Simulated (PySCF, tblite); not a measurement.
**C5H9BOS2: geometry, infrared bands and NMR shifts**

Wanted: the infrared bands and NMR shifts of C5H9BOS2 (`CB1SCC(C=O)CS1`), by calculation.

Programs: tblite 0.8.0 and PySCF 2.14.0, with density-fitted response routines of our own. Each step states its level of theory. These are calculated values for one molecule in the gas phase, unless marked as measured. Atoms count from 0, in the outputs and in this text.

### Step 1. The starting structure

18 atoms, charge 0, multiplicity 1; geometry from: force field or distance geometry start.

Bonds of the start (Å): C0–B1 1.60, B1–S2 1.88, S2–C3 1.84, C3–C4 1.53, C4–C5 1.51, C5–O6 1.22, C4–C7 1.56, C7–S8 1.83, S8–B1 1.86, C0–H9 1.12, C0–H10 1.10, C0–H11 1.11, C3–H12 1.12, C3–H13 1.12, C4–H14 1.12, C5–H15 1.07, C7–H16 1.11, C7–H17 1.11.

### Step 2. Relaxing the molecule with GFN2-xTB

What the job is given:

```
{"job": {"kind": "relax", "xc": "GFN2-xTB", "basis": "xTB"}, "charge": 0, "multiplicity": 1}
C      2.793100    -0.011300     0.606900
B      1.784600    -0.282200    -0.606700
S      0.866300    -1.914500    -0.705300
C     -0.615900    -1.228800     0.134800
C     -1.270900    -0.073900    -0.630100
C     -2.657100     0.185100    -0.100400
O     -2.815300     0.536800     1.057900
C     -0.428300     1.233100    -0.566800
S      1.089000     1.136800    -1.587800
H      2.333400     0.741400     1.295700
H      3.741600     0.378000     0.208600
H      2.969000    -0.950300     1.170300
H     -1.347000    -2.070800     0.244600
H     -0.340400    -0.918900     1.171700
H     -1.383100    -0.364200    -1.700900
H     -3.517800     0.063000    -0.731700
H     -0.171500     1.479800     0.484300
H     -1.038400     2.067200    -0.970100
```

On the command line:

```console
> OMP_NUM_THREADS=1 python probes_run.py task.json out
```

One launch serves the whole session: the jobs run in the order shown.

The log of the run:

```text
step      E/eV     max force
  0    -736.26349    2.715
  1    -736.36644    2.802
  2    -736.44103    0.593
  3    -736.47205    0.466
  4    -736.49787    0.271
  5    -736.50431    0.223
  6    -736.51168    0.161
  7    -736.51718    0.254
  8    -736.52521    0.300
  9    -736.53352    0.254
 10    -736.54567    0.275
 11    -736.56353    0.384
 12    -736.59062    0.520
 13    -736.62711    0.649
 14    -736.67141    0.557
 15    -736.71284    0.534
 16    -736.74438    0.445
 17    -736.77793    0.575
 18    -736.80961    0.553
 19    -736.84539    0.556
 20    -736.87710    0.484
 21    -736.91017    0.418
 22    -736.93899    0.345
 23    -736.96557    0.337
 24    -736.98579    0.484
 25    -737.01908    0.549
 26    -737.04529    0.395
 27    -737.06870    0.366
 28    -737.08509    0.297
 29    -737.09766    0.416
 30    -737.11200    0.339
 31    -737.12468    0.236
 32    -737.13504    0.217
 33    -737.14464    0.257
 34    -737.15902    0.279
 35    -737.17036    0.277
 36    -737.18040    0.274
 37    -737.19105    0.305
 38    -737.20359    0.388
 39    -737.21555    0.308
 40    -737.22497    0.297
 41    -737.23315    0.180
 42    -737.24144    0.264
 43    -737.25364    0.325
 44    -737.26443    0.275
 45    -737.27408    0.285
 46    -737.28433    0.263
 47    -737.29537    0.294
 48    -737.31097    0.340
 49    -737.32757    0.320
 50    -737.34109    0.297
 51    -737.35233    0.266
 52    -737.36355    0.222
 53    -737.37559    0.337
 54    -737.38566    0.265
 55    -737.39262    0.333
 56    -737.39884    0.158
 57    -737.40270    0.120
 58    -737.40473    0.110
 59    -737.40630    0.077
 60    -737.40741    0.079
 61    -737.40831    0.064
 62    -737.40893    0.063
 63    -737.40928    0.052
 64    -737.40948    0.041
 65    -737.40965    0.036
 66    -737.40986    0.035
 67    -737.41005    0.028
 68    -737.41024    0.031
 69    -737.41040    0.033
 70    -737.41057    0.036
 71    -737.41079    0.032
 72    -737.41103    0.029
 73    -737.41121    0.027
 74    -737.41133    0.022
 75    -737.41143    0.026
 76    -737.41154    0.027
 77    -737.41166    0.026
 78    -737.41180    0.034
 79    -737.41197    0.037
 80    -737.41219    0.036
 81    -737.41245    0.040
 82    -737.41271    0.036
 83    -737.41289    0.037
 84    -737.41302    0.030
 85    -737.41312    0.025
 86    -737.41321    0.020
 87    -737.41329    0.025
 88    -737.41339    0.030
 89    -737.41351    0.030
 90    -737.41366    0.035
 91    -737.41384    0.030
 92    -737.41401    0.034
 93    -737.41420    0.040
 94    -737.41438    0.037
 95    -737.41452    0.031
 96    -737.41460    0.021
 97    -737.41463    0.017
 98    -737.41466    0.017
 99    -737.41471    0.020
100    -737.41479    0.021
101    -737.41492    0.028
102    -737.41511    0.035
103    -737.41538    0.052
104    -737.41574    0.089
105    -737.41640    0.105
106    -737.41723    0.171
107    -737.41856    0.071
108    -737.41930    0.327
109    -737.42080    0.123
110    -737.42186    0.165
111    -737.42303    0.565
112    -737.42528    0.110
113    -737.42715    0.081
114    -737.40599    1.837
115    -737.42980    0.100
116    -737.43128    0.078
117    -737.41143    1.664
118    -737.43360    0.071
119    -737.43531    0.065
120    -737.41796    1.704
121    -737.43793    0.055
122    -737.43968    0.096
123    -737.42243    1.616
124    -737.44207    0.097
125    -737.44346    0.126
126    -737.44294    0.764
127    -737.44603    0.154
128    -737.44682    0.181
129    -737.44815    0.305
130    -737.44893    0.192
131    -737.44973    0.080
132    -737.45000    0.068
133    -737.45016    0.027
134    -737.45029    0.035
135    -737.45042    0.028
136    -737.45050    0.025
137    -737.45056    0.036
138    -737.45061    0.054
139    -737.45067    0.057
140    -737.45073    0.043
141    -737.45079    0.024
142    -737.45086    0.020
143    -737.45096    0.024
144    -737.45107    0.027
145    -737.45118    0.027
146    -737.45132    0.028
147    -737.45147    0.116
148    -737.45170    0.042
149    -737.45190    0.027
150    -737.45209    0.032
151    -737.45216    0.022
152    -737.45222    0.014
153    -737.45224    0.006
```

The steps of the relaxation: (not every step is listed)

```
step  energy from step 0 (eV)  largest force (eV/Å)
   0                   0.0000                2.7149
   1                  -0.1029                2.8023
   2                  -0.1775                0.5925
   3                  -0.2086                0.4662
   4                  -0.2344                0.2705
   5                  -0.2408                0.2228
   6                  -0.2482                0.1611
   7                  -0.2537                0.2537
   8                  -0.2617                0.2995
  22                  -0.6755                0.3453
  36                  -0.9169                0.2737
  50                  -1.0776                0.2970
  64                  -1.1460                0.0414
  78                  -1.1483                0.0342
  92                  -1.1505                0.0336
 106                  -1.1537                0.1710
 120                  -1.1545                1.7039
 134                  -1.1868                0.0346
 148                  -1.1882                0.0423
 149                  -1.1884                0.0269
 150                  -1.1886                0.0324
 151                  -1.1887                0.0225
 152                  -1.1887                0.0139
 153                  -1.1887                0.0064
```

Close pairs (by a distance rule), those that changed most:

```
  bond  before (Å)  after (Å)  change (Å)
 B1–S2       1.875      1.788      -0.087
 B1–S8       1.860      1.793      -0.067
C5–H15       1.074      1.108      +0.033
 C4–C7       1.556      1.525      -0.031
C3–H12       1.121      1.090      -0.031
 C0–H9       1.119      1.091      -0.029
C3–H13       1.117      1.090      -0.026
 C5–O6       1.221      1.195      -0.026
```

The end geometry stands in the next job.

### Step 3. Harmonic vibrations with GFN2-xTB

What the job is given:

```
{"job": {"kind": "ir", "xc": "GFN2-xTB", "basis": "xTB"}, "charge": 0, "multiplicity": 1}
C      3.332703    -0.221727     0.110195
B      1.754807    -0.087719     0.115708
S      0.819898    -1.493933     0.703745
C     -0.947317    -1.000503     0.654386
C     -1.290063    -0.085135    -0.508710
C     -2.790626     0.003416    -0.696493
O     -3.609772    -0.528843    -0.007935
C     -0.750550     1.326631    -0.303648
S      1.073873     1.453848    -0.495297
H      3.742879     0.114893     1.062961
H      3.799857     0.387778    -0.660665
H      3.662014    -1.250330    -0.022351
H     -1.502280    -1.935288     0.579246
H     -1.191332    -0.528806     1.606648
H     -0.877084    -0.490993    -1.442139
H     -3.078720     0.634068    -1.560329
H     -1.004558     1.697143     0.690095
H     -1.152488     2.011815    -1.050406
```

The log of the run:

```text
mode    cm-1     km/mol
  1      44.5      0.48
  2      46.4      5.37
  3      75.6      0.82
  4      84.3      6.05
  5     159.3     10.31
  6     201.4      0.48
  7     225.4      2.63
  8     286.0      1.08
  9     311.2      0.19
 10     323.0     15.94
 11     372.4      0.84
 12     431.3      0.28
 13     495.3      0.48
 14     619.6     12.05
 15     715.9      4.00
 16     762.5     39.61
 17     780.0     16.24
 18     831.1      3.57
 19     849.7     46.30
 20     864.0     13.78
 21     886.0      9.70
 22     970.3     20.36
 23    1004.2    149.90
 24    1021.7     68.15
 25    1038.4     57.50
 26    1079.8      1.54
 27    1121.5      4.02
 28    1189.5     10.57
 29    1211.0      1.14
 30    1224.2      1.54
 31    1266.2     33.51
 32    1296.9     19.03
 33    1374.3     26.54
 34    1397.2     29.14
 35    1440.1      2.50
 36    1456.5      4.91
 37    1481.6      3.08
 38    1482.2      1.52
 39    1797.1    330.24
 40    2762.6    110.53
 41    2906.0      7.11
 42    2980.8      4.11
 43    2987.6     11.93
 44    2993.7      6.27
 45    2996.6     12.05
 46    3007.4      2.06
 47    3028.8     27.29
 48    3035.0      3.64
```

Which atoms move in the most intense modes:

```
cm⁻¹  km/mol                                  atoms
 762    39.6            B1 35 %, H10 16 %, H11 15 %
 850    46.3    H9 39 %, C0 16 %, H11 11 %, B1 11 %
1004   149.9   B1 41 %, H11 19 %, H10 16 %, C0 13 %
1022    68.2                      C4 24 %, H12 13 %
1038    57.5                       B1 63 %, C0 21 %
1266    33.5  H16 23 %, H14 18 %, H17 15 %, C4 14 %
1797   330.2                       C5 59 %, O6 40 %
2763   110.5                               H15 94 %
```

### Step 4. Nuclear shieldings: PBE0/pcSseg-1

The job, as its differences from that of step 3:

```diff
@@ -1,2 +1,2 @@
-{"job": {"kind": "ir", "xc": "GFN2-xTB", "basis": "xTB"}, "charge": 0, "multiplicity": 1}
+{"job": {"kind": "nmr", "xc": "PBE0", "basis": "pcSseg-1"}, "charge": 0, "multiplicity": 1}
 C      3.332703    -0.221727     0.110195
```

With the program's defaults for keys left out, this is: GIAO PBE0/pcSseg-1 NMR shielding, non-relativistic, gas phase.

The log of the run:

```text
coarse grid: 16432 points
cycle   1  E = -1091.5741625820  dE =  1.269e+00  |g| = 7.854e-01  |ddm| = 3.963e+00
cycle   2  E = -1091.1943094893  dE =  3.799e-01  |g| = 1.604e+00  |ddm| = 2.364e+00
cycle   3  E = -1091.7007565349  dE = -5.064e-01  |g| = 1.455e-01  |ddm| = 1.802e+00
cycle   4  E = -1091.7052249284  dE = -4.468e-03  |g| = 5.973e-02  |ddm| = 1.777e-01
cycle   5  E = -1091.7060075689  dE = -7.826e-04  |g| = 1.367e-02  |ddm| = 5.865e-02
cycle   6  E = -1091.7060510515  dE = -4.348e-05  |g| = 4.600e-03  |ddm| = 1.795e-02
cycle   7  E = -1091.7060556098  dE = -4.558e-06  |g| = 1.413e-03  |ddm| = 5.621e-03
final grid: 150296 points
cycle   8  E = -1091.7738298991  dE = -3.364e-05  |g| = 1.468e-02  |ddm| = 3.875e-02
cycle   9  E = -1091.7737395079  dE =  9.039e-05  |g| = 2.582e-02  |ddm| = 3.351e-02
cycle  10  E = -1091.7738739487  dE = -1.344e-04  |g| = 3.518e-03  |ddm| = 2.296e-02
cycle  11  E = -1091.7738764463  dE = -2.498e-06  |g| = 3.053e-04  |ddm| = 3.031e-03
cycle  12  E = -1091.7738764664  dE = -2.010e-08  |g| = 1.435e-04  |ddm| = 6.091e-04
cycle  13  E = -1091.7738764713  dE = -4.882e-09  |g| = 3.393e-05  |ddm| = 1.713e-04
cycle  14  E = -1091.7738764716  dE = -2.742e-10  |g| = 7.969e-06  |ddm| = 3.677e-05
converged SCF energy = -1091.7738764716

GIAO shielding tensors (ppm)
atom      isotropic    diamagn.    paramagn.     s11        s22        s33       span
  0 C      178.675     249.659     -70.984    162.719    180.868    192.438     29.719
  1 B       39.704     192.242    -152.538     -6.219      7.417    117.915    124.135
  2 S      462.352    1058.370    -596.018    301.210    521.824    564.021    262.811
  3 C      155.421     251.877     -96.456    145.400    158.957    161.906     16.506
  4 C      132.776     251.029    -118.252     98.879    144.410    155.040     56.161
  5 C      -18.047     246.960    -265.007   -112.007    -26.293     84.159    196.166
  6 O     -348.342     398.123    -746.464   -979.176   -443.923    378.073   1357.249
  7 C      154.997     252.106     -97.109    144.712    158.340    161.939     17.227
  8 S      445.595    1058.208    -612.613    309.661    484.375    542.749    233.088
  9 H       30.891      27.736       3.155     27.094     27.665     37.913     10.819
 10 H       30.830      28.677       2.153     26.009     29.946     36.536     10.527
 11 H       30.805      28.683       2.122     26.045     29.862     36.510     10.465
 12 H       28.592      32.306      -3.714     22.246     27.905     35.625     13.379
 13 H       29.207      32.647      -3.441     24.604     27.821     35.195     10.590
 14 H       29.396      32.458      -3.062     26.422     28.192     33.574      7.152
 15 H       21.748      26.928      -5.180     18.893     19.979     26.373      7.481
 16 H       29.341      32.251      -2.910     24.959     27.628     35.436     10.477
 17 H       28.781      31.999      -3.218     23.531     26.929     35.882     12.351
```

Wall time 76 s (1 thread of Arm Neoverse N1, shared host); peak memory 0.95 GiB.

Shifts follow as δ = σ(reference) − σ, with reference shieldings (ppm) from runs at the same level and on the same kind of geometry: 1H TMS 31.72, 13C TMS 186.9, 17O H2O 336.1, 11B BF3·OEt2 100.1, 33S CS2 504. The references are single molecules in the gas phase, so shifts against H2O, NH3, PH3, H3PO4 or CFCl3 are not on the usual liquid scales and can be off by tens of ppm. Atoms listed in one row are averaged.

```
       atoms                                   environment  σ (ppm)  δ (ppm)  δ scaled to CDCl3
          C5                      aldehyde carbonyl carbon    -18.0    205.0              198.1
          C4                        sp3 CH α to a carbonyl    132.8     54.1               50.9
      C3, C7                           sp3 CH2 bonded to S    155.2     31.7               24.6
          C0                     methyl carbon bonded to B    178.7      8.3                6.1
         H15       hydrogen on an aldehyde carbonyl carbon    21.75     9.97               9.50
    H12, H17            hydrogen on an sp3 CH2 bonded to S    28.69     3.03               2.96
    H13, H16            hydrogen on an sp3 CH2 bonded to S    29.27     2.44               2.41
         H14         hydrogen on an sp3 CH α to a carbonyl    29.40     2.32               2.29
H9, H10, H11       hydrogen on a methyl carbon bonded to B    30.84     0.87               0.93
          B1  boron bonded to C, 2 S, in a 6-membered ring     39.7     60.4                  –
      S2, S8   sulfur bonded to C, B, in a 6-membered ring      454       50                  –
          O6                               aldehyde oxygen   -348.3    684.4                  –
```

The scaled column applies a straight-line fit of computed shieldings to shifts measured in CDCl3, with any fitted terms for Cl, Br or S neighbours (root-mean-square error 0.16 ppm for H, 1.9 ppm for C).

Charges from the same density, by scheme (e):

```
 atoms  Mulliken    IAO  Hirshfeld  ESP fit
    C0     -0.52  -0.56      -0.20    -0.76
    B1      0.32  -0.09       0.08     0.42
S2, S8     -0.11   0.10      -0.02    -0.25
C3, C7     -0.25  -0.34      -0.07    -0.23
    C4     -0.41  -0.17      -0.04    -0.02
    C5      0.32   0.27       0.14     0.43
    O6     -0.33  -0.37      -0.20    -0.45
```

Mayer bond orders: C0–B1 1.04, B1–S2 1.19, S2–C3 0.99, C3–C4 0.98, C4–C5 0.94, C5–O6 2.06, C4–C7 0.98, C7–S8 0.99, S8–B1 1.17.

Ring of atoms B1, S2, C3, C4, C7, S8: NICS(0) -2.9, NICS(1) -2.4, NICS(1)zz 4.1 ppm (means of both faces).

### Step 5. Outcome

| quantity | value |
| --- | --- |
| strongest single infrared mode (GFN2-xTB) | 1797 cm⁻¹, 330 km/mol |
| zero-point energy (GFN2-xTB) | 84.2 kcal/mol |
| 13C shifts against TMS (PBE0/pcSseg-1, means over atoms taken as alike) | 205.0, 54.1, 31.7, 8.3 ppm |
| 1H shifts against TMS (PBE0/pcSseg-1, means over atoms taken as alike) | 9.97, 3.03, 2.44, 2.32, 0.87 ppm |
| 11B shifts against BF3·OEt2 (PBE0/pcSseg-1) | 60.4 ppm |
| 33S shifts against CS2 (PBE0/pcSseg-1, means over atoms taken as alike) | 50 ppm |
| 17O shifts against H2O (PBE0/pcSseg-1) | 684.4 ppm |

Relaxing lowered the energy by 1.189 eV in 153 steps; the close pair that moved most is B1–S2, from 1.875 to 1.788 Å. No mode is imaginary among the 48: a minimum at this level. The strongest single mode, at 1797 cm⁻¹, moves mainly C5 and O6. GFN2-xTB is a fitted tight-binding method: band positions and strengths are rough. Its intensities can rank the bands wrongly. The most deshielded carbon is C5 (aldehyde carbonyl carbon), at 205.0 ppm: low-lying n→π* states of the double bond to the heteroatom give a large paramagnetic term (-265 ppm). H15 (hydrogen on an aldehyde carbonyl carbon) lies farthest downfield among hydrogen, at 9.97 ppm; deshielded by the polar, anisotropic C=O bond. At PBE0/pcSseg-1: The widest tensor belongs to O6: span 1357 ppm, with a paramagnetic part of -746 ppm.
